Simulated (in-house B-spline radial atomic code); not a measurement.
**Fl²²⁺: excited configurations**

Aim: the energies of several excited configurations of Fl²²⁺ above a reference configuration, each from its own self-consistent run.

Method: Dirac-Hartree-Fock, average of configuration, Fermi nucleus, basis-set limit. Code: in-house B-spline radial atomic code version 1.

**1. What is computed**

```
element       : flerovium (Z = 114)
charge        : +22
electrons     : 92
configuration : [Rn] 5f6
Hamiltonian   : Dirac-Coulomb
nucleus       : Fermi, rms radius 6.104 fm
```

Outer shells as boxes (Hund's rule):

[Rn] 5f6
```
[Rn] core
5f [↑ ][↑ ][↑ ][↑ ][↑ ][↑ ][  ]
```

The boxes draw the filling by Hund's rule, which heavy ions in jj coupling don't follow; these runs average over all states of the configuration.

The configuration is taken from the isoelectronic series, and need not be the lowest at this charge.

The run's settings:

```ini
Z = 114
electrons = 92.0
configuration = [Rn] 5f6
hamiltonian = dirac
method = hf
spin_polarised = False
nucleus = fermi
rms_radius = 6.103572572549927
mass_number = 290
atomic_mass = 290.191875
speed_of_light = 137.035999084
```

The reference is known from an earlier run: -49530.456307 hartree in all. Up to eight levels, counted from the top:

| orbital | occupation | energy (eV) | <r> (bohr) |
| --- | --- | --- | --- |
| 5p3/2 | 4 | -1046.20 | 0.5161 |
| 5d3/2 | 4 | -863.28 | 0.5376 |
| 5d5/2 | 6 | -825.21 | 0.5583 |
| 6s1/2 | 2 | -636.98 | 0.8031 |
| 5f5/2 | 2.57143 | -611.52 | 0.5982 |
| 5f7/2 | 3.42857 | -602.37 | 0.6081 |
| 6p1/2 | 2 | -581.73 | 0.8276 |
| 6p3/2 | 4 | -497.74 | 0.9521 |

**2. Configuration [Rn] 5f5 7s1**

The settings differ from step 1 so:

```diff
@@ -2,3 +2,3 @@
 electrons = 92.0
-configuration = [Rn] 5f6
+configuration = [Rn] 5f5 7s1
 hamiltonian = dirac
```

The program writes no log. Results of the run, from its result record (rounded, main fields):

```text
{
  "status": "converged",
  "iterations": 9,
  "energy [hartree]": {"total": -49521.5481852, "kinetic": 72215.81188, "nuclear": -136675.320122, "coulomb": 15609.8468457, "exact_exchange": -671.886789042},
  "breit [hartree]": {"gaunt": 95.30898, "retardation": -9.572934, "frequency_dependence": -2.766557},
  "qed [hartree]": {"uehling": -35.50855, "wichmann_kroll": 2.263674},
  "recoil [hartree]": 0.04398613,
  "orbitals [hartree, bohr; first row names the columns]": [
    ["name", "occ", "eps", "<r>"],
    ["1s1/2", 2.0, -7444.991, 0.0094848],
    ["2s1/2", 2.0, -1551.669, 0.03886],
    ["2p1/2", 2.0, -1512.5443, 0.02998],
    ["2p3/2", 4.0, -1070.9401, 0.043715],
    ["3s1/2", 2.0, -437.14924, 0.10331],
    ["3p1/2", 2.0, -417.96461, 0.095338],
    ["3p3/2", 4.0, -310.09471, 0.1197],
    ["3d3/2", 4.0, -280.14462, 0.10205],
    ["3d5/2", 6.0, -262.25502, 0.1086],
    ["4s1/2", 2.0, -142.78779, 0.22152],
    ["4p1/2", 2.0, -133.29598, 0.21686],
    ["4p3/2", 4.0, -101.972, 0.25996],
    ["4d3/2", 4.0, -87.200841, 0.25115],
    ["4d5/2", 6.0, -82.208493, 0.26249],
    ["5s1/2", 2.0, -52.898044, 0.43359],
    ["5p1/2", 2.0, -48.442773, 0.43894],
    ["5p3/2", 4.0, -39.002457, 0.51462],
    ["4f5/2", 6.0, -62.926108, 0.24168],
    ["4f7/2", 8.0, -61.461692, 0.24694],
    ["5d3/2", 4.0, -32.246418, 0.53541],
    ["5d5/2", 6.0, -30.83418, 0.55585],
    ["6s1/2", 2.0, -23.799309, 0.79714],
    ["6p1/2", 2.0, -21.735225, 0.82142],
    ["6p3/2", 4.0, -18.585096, 0.94527],
    ["5f5/2", 2.1429, -22.986593, 0.59346],
    ["5f7/2", 2.8571, -22.644377, 0.60316],
    ["7s1/2", 1.0, -13.297154, 1.3294]
  ],
  "sum_r [bohr^k]": {"-1": 1199.983, "1": 30.81203, "2": 18.8052},
  "energy_minus_base [hartree]": 8.90812181
}
```

Wall time 1.4 s (1 thread, shared host).

energy_minus_base is the energy less that of the reference run.

**3. Configuration [Xe] 4f14 5d10 5f6 6s2 6p5 7p1**

The settings differ from step 2 so:

```diff
@@ -2,3 +2,3 @@
 electrons = 92.0
-configuration = [Rn] 5f5 7s1
+configuration = [Xe] 4f14 5d10 5f6 6s2 6p5 7p1
 hamiltonian = dirac
```

Main fields:

```text
{
  "status": "converged",
  "iterations": 9,
  "energy [hartree]": {"total": -49522.6796058, "kinetic": 72206.6023104, "nuclear": -136692.867034, "coulomb": 15635.4113582, "exact_exchange": -671.826240476},
  "breit [hartree]": {"gaunt": 95.27167, "retardation": -9.568224, "frequency_dependence": -2.765312},
  "qed [hartree]": {"uehling": -35.49863, "wichmann_kroll": 2.263074},
  "recoil [hartree]": 0.04399274,
  "orbitals [hartree, bohr; first row names the columns]": [
    ["name", "occ", "eps", "<r>"],
    ["1s1/2", 2.0, -7444.7594, 0.0094848],
    ["2s1/2", 2.0, -1551.3569, 0.038859],
    ["2p1/2", 2.0, -1512.2524, 0.029979],
    ["2p3/2", 4.0, -1070.621, 0.043714],
    ["3s1/2", 2.0, -436.77851, 0.10331],
    ["3p1/2", 2.0, -417.60129, 0.095338],
    ["3p3/2", 4.0, -309.72935, 0.1197],
    ["3d3/2", 4.0, -279.78515, 0.10205],
    ["3d5/2", 6.0, -261.89348, 0.1086],
    ["4s1/2", 2.0, -142.43903, 0.22157],
    ["4p1/2", 2.0, -132.951, 0.2169],
    ["4p3/2", 4.0, -101.64008, 0.26003],
    ["4d3/2", 4.0, -86.871464, 0.25123],
    ["4d5/2", 6.0, -81.882206, 0.26259],
    ["5s1/2", 2.0, -52.616764, 0.43427],
    ["5p1/2", 2.0, -48.175776, 0.44006],
    ["5p3/2", 4.0, -38.776351, 0.51656],
    ["4f5/2", 6.0, -62.597592, 0.24179],
    ["4f7/2", 8.0, -61.134714, 0.24705],
    ["5d3/2", 4.0, -32.053169, 0.53672],
    ["5d5/2", 6.0, -30.652697, 0.55745],
    ["5f5/2", 2.5714, -22.791148, 0.5964],
    ["5f7/2", 3.4286, -22.454813, 0.60632],
    ["6s1/2", 2.0, -23.609267, 0.79944],
    ["6p1/2", 1.6667, -21.626581, 0.82344],
    ["6p3/2", 3.3333, -18.513253, 0.94641],
    ["7p1/2", 0.33333, -12.362581, 1.3937],
    ["7p3/2", 0.66667, -11.106548, 1.553]
  ],
  "sum_r [bohr^k]": {"-1": 1200.137, "1": 30.73678, "2": 18.92258},
  "energy_minus_base [hartree]": 7.77670122
}
```

Run time: 1.6 s. Hardware: 1 thread, shared host.

**4. [Xe] 4f14 5d9 5f6 6s2 6p6 6f1**

The settings differ from step 3 so:

```diff
@@ -2,3 +2,3 @@
 electrons = 92.0
-configuration = [Xe] 4f14 5d10 5f6 6s2 6p5 7p1
+configuration = [Xe] 4f14 5d9 5f6 6s2 6p6 6f1
 hamiltonian = dirac
```

Main fields:

```text
{
  "status": "converged",
  "iterations": 9,
  "energy [hartree]": {"total": -49511.7883705, "kinetic": 72198.7824104, "nuclear": -136647.838291, "coulomb": 15607.5224877, "exact_exchange": -670.254977618},
  "breit [hartree]": {"gaunt": 95.25968, "retardation": -9.565961, "frequency_dependence": -2.766509},
  "qed [hartree]": {"uehling": -35.50127, "wichmann_kroll": 2.263262},
  "recoil [hartree]": 0.0439982,
  "orbitals [hartree, bohr; first row names the columns]": [
    ["name", "occ", "eps", "<r>"],
    ["1s1/2", 2.0, -7445.1821, 0.0094848],
    ["2s1/2", 2.0, -1551.7971, 0.038859],
    ["2p1/2", 2.0, -1512.6939, 0.029979],
    ["2p3/2", 4.0, -1071.0577, 0.043713],
    ["3s1/2", 2.0, -437.16663, 0.10331],
    ["3p1/2", 2.0, -417.99576, 0.095332],
    ["3p3/2", 4.0, -310.10979, 0.11969],
    ["3d3/2", 4.0, -280.17277, 0.10204],
    ["3d5/2", 6.0, -262.277, 0.10859],
    ["4s1/2", 2.0, -142.78056, 0.22154],
    ["4p1/2", 2.0, -133.29212, 0.21687],
    ["4p3/2", 4.0, -101.97297, 0.25995],
    ["4d3/2", 4.0, -87.195992, 0.25143],
    ["4d5/2", 6.0, -82.203778, 0.26281],
    ["5s1/2", 2.0, -52.851381, 0.43347],
    ["5p1/2", 2.0, -48.38918, 0.43868],
    ["5p3/2", 4.0, -38.933947, 0.51438],
    ["4f5/2", 6.0, -62.933001, 0.24165],
    ["4f7/2", 8.0, -61.468828, 0.24691],
    ["5d3/2", 3.6, -32.251203, 0.53484],
    ["5d5/2", 5.4, -30.839117, 0.55519],
    ["5f5/2", 2.5714, -22.933211, 0.59276],
    ["5f7/2", 3.4286, -22.589954, 0.60241],
    ["6s1/2", 2.0, -23.738477, 0.79787],
    ["6p1/2", 2.0, -21.692078, 0.82172],
    ["6p3/2", 4.0, -18.543776, 0.94434],
    ["6f5/2", 0.42857, -12.177148, 1.1978],
    ["6f7/2", 0.57143, -12.08304, 1.2101]
  ],
  "sum_r [bohr^k]": {"-1": 1199.742, "1": 30.72811, "2": 18.52562},
  "energy_minus_base [hartree]": 18.6679365
}
```

Wall time 1.5 s (1 thread, shared host).

**5. Run with [Rn] 5f5 7d1**

The settings differ from step 4 so:

```diff
@@ -2,3 +2,3 @@
 electrons = 92.0
-configuration = [Xe] 4f14 5d9 5f6 6s2 6p6 6f1
+configuration = [Rn] 5f5 7d1
 hamiltonian = dirac
```

Main fields:

```text
{
  "status": "converged",
  "iterations": 9,
  "energy [hartree]": {"total": -49517.9834736, "kinetic": 72206.9258423, "nuclear": -136650.105799, "coulomb": 15596.9379053, "exact_exchange": -671.741422346},
  "breit [hartree]": {"gaunt": 95.29959, "retardation": -9.571999, "frequency_dependence": -2.767134},
  "qed [hartree]": {"uehling": -35.50073, "wichmann_kroll": 2.263229},
  "recoil [hartree]": 0.04399257,
  "orbitals [hartree, bohr; first row names the columns]": [
    ["name", "occ", "eps", "<r>"],
    ["1s1/2", 2.0, -7445.1585, 0.0094848],
    ["2s1/2", 2.0, -1551.8141, 0.03886],
    ["2p1/2", 2.0, -1512.6969, 0.029979],
    ["2p3/2", 4.0, -1071.0878, 0.043715],
    ["3s1/2", 2.0, -437.29036, 0.10331],
    ["3p1/2", 2.0, -418.10997, 0.095338],
    ["3p3/2", 4.0, -310.23989, 0.1197],
    ["3d3/2", 4.0, -280.29027, 0.10205],
    ["3d5/2", 6.0, -262.40073, 0.1086],
    ["4s1/2", 2.0, -142.92719, 0.22153],
    ["4p1/2", 2.0, -133.44054, 0.21685],
    ["4p3/2", 4.0, -102.11515, 0.25995],
    ["4d3/2", 4.0, -87.345992, 0.25114],
    ["4d5/2", 6.0, -82.353409, 0.26248],
    ["5s1/2", 2.0, -53.030681, 0.43363],
    ["5p1/2", 2.0, -48.582682, 0.43888],
    ["5p3/2", 4.0, -39.137949, 0.51448],
    ["4f5/2", 6.0, -63.070907, 0.24168],
    ["4f7/2", 8.0, -61.60645, 0.24693],
    ["5d3/2", 4.0, -32.383636, 0.53524],
    ["5d5/2", 6.0, -30.970386, 0.55567],
    ["6s1/2", 2.0, -23.907848, 0.79698],
    ["6p1/2", 2.0, -21.85748, 0.82044],
    ["6p3/2", 4.0, -18.693173, 0.94205],
    ["5f5/2", 2.1429, -23.121129, 0.59318],
    ["5f7/2", 2.8571, -22.778516, 0.60286],
    ["7d3/2", 0.4, -9.8530073, 1.6693],
    ["7d5/2", 0.6, -9.6449965, 1.7072]
  ],
  "sum_r [bohr^k]": {"-1": 1199.762, "1": 31.15555, "2": 19.98876},
  "energy_minus_base [hartree]": 12.4728334
}
```

Wall time 1.5 s (1 thread, shared host).

**6. [Rn] 5f5 9d1**

The settings differ from step 5 so:

```diff
@@ -2,3 +2,3 @@
 electrons = 92.0
-configuration = [Rn] 5f5 7d1
+configuration = [Rn] 5f5 9d1
 hamiltonian = dirac
```

Main fields:

```text
{
  "status": "converged",
  "iterations": 9,
  "energy [hartree]": {"total": -49513.276005, "kinetic": 72202.3284043, "nuclear": -136612.829125, "coulomb": 15568.8438464, "exact_exchange": -671.619130507},
  "breit [hartree]": {"gaunt": 95.29661, "retardation": -9.571432, "frequency_dependence": -2.767181},
  "qed [hartree]": {"uehling": -35.50099, "wichmann_kroll": 2.263245},
  "recoil [hartree]": 0.04398714,
  "orbitals [hartree, bohr; first row names the columns]": [
    ["name", "occ", "eps", "<r>"],
    ["1s1/2", 2.0, -7445.4877, 0.0094848],
    ["2s1/2", 2.0, -1552.1432, 0.03886],
    ["2p1/2", 2.0, -1513.0263, 0.029979],
    ["2p3/2", 4.0, -1071.4163, 0.043715],
    ["3s1/2", 2.0, -437.61263, 0.10331],
    ["3p1/2", 2.0, -418.43292, 0.095338],
    ["3p3/2", 4.0, -310.56074, 0.1197],
    ["3d3/2", 4.0, -280.61247, 0.10205],
    ["3d5/2", 6.0, -262.72233, 0.10859],
    ["4s1/2", 2.0, -143.2411, 0.22153],
    ["4p1/2", 2.0, -133.7545, 0.21685],
    ["4p3/2", 4.0, -102.42685, 0.25994],
    ["4d3/2", 4.0, -87.657614, 0.25113],
    ["4d5/2", 6.0, -82.664391, 0.26247],
    ["5s1/2", 2.0, -53.331161, 0.43358],
    ["5p1/2", 2.0, -48.88244, 0.43882],
    ["5p3/2", 4.0, -39.433604, 0.51435],
    ["4f5/2", 6.0, -63.383587, 0.24166],
    ["4f7/2", 8.0, -61.918838, 0.24691],
    ["5d3/2", 4.0, -32.677351, 0.53506],
    ["5d5/2", 6.0, -31.262841, 0.55546],
    ["6s1/2", 2.0, -24.181724, 0.79634],
    ["6p1/2", 2.0, -22.128146, 0.81973],
    ["6p3/2", 4.0, -18.954829, 0.94092],
    ["5f5/2", 2.1429, -23.412082, 0.59271],
    ["5f7/2", 2.8571, -23.06886, 0.60237],
    ["9d3/2", 0.4, -5.0647373, 3.309],
    ["9d5/2", 0.6, -4.98939, 3.3602]
  ],
  "sum_r [bohr^k]": {"-1": 1199.435, "1": 32.79031, "2": 29.21027},
  "energy_minus_base [hartree]": 17.180302
}
```

Wall time 1.6 s (1 thread, shared host).

**7. Energies above the reference**

| net move | configuration | energy above the reference (eV) | largest <r> (bohr) |
| --- | --- | --- | --- |
| 6p → 7p | [Xe] 4f14 5d10 5f6 6s2 6p5 7p1 | 211.61 | 1.55 |
| 5f → 7s | [Rn] 5f5 7s1 | 242.40 | 1.33 |
| 5f → 7d | [Rn] 5f5 7d1 | 339.40 | 1.71 |
| 5f → 9d | [Rn] 5f5 9d1 | 467.50 | 3.36 |
| 5d → 6f | [Xe] 4f14 5d9 5f6 6s2 6p6 6f1 | 507.98 | 1.21 |

Quantum defects of the promoted electron, δ = n − ζ/√(−2ε) with ζ = 23 and ε its orbital energy in hartree:

| promotion | δ |
| --- | --- |
| 6p → 7p | 2.209 |
| 5f → 7s | 2.540 |
| 5f → 7d | 1.786 |
| 5f → 9d | 1.741 |

**Reading.** The energies run from 211.61 eV (6p → 7p) to 507.98 eV (5d → 6f). 1 of them lies more than 2 % above the ionisation threshold that Koopmans' theorem gives (497.74 eV), where such states can decay by emitting an electron. Two partly filled shells share a symmetry and can mix in the average, which may lower the energy, for: 6p → 7p; 5d → 6f. These are averages over configurations, without correlation, not spectroscopic levels.
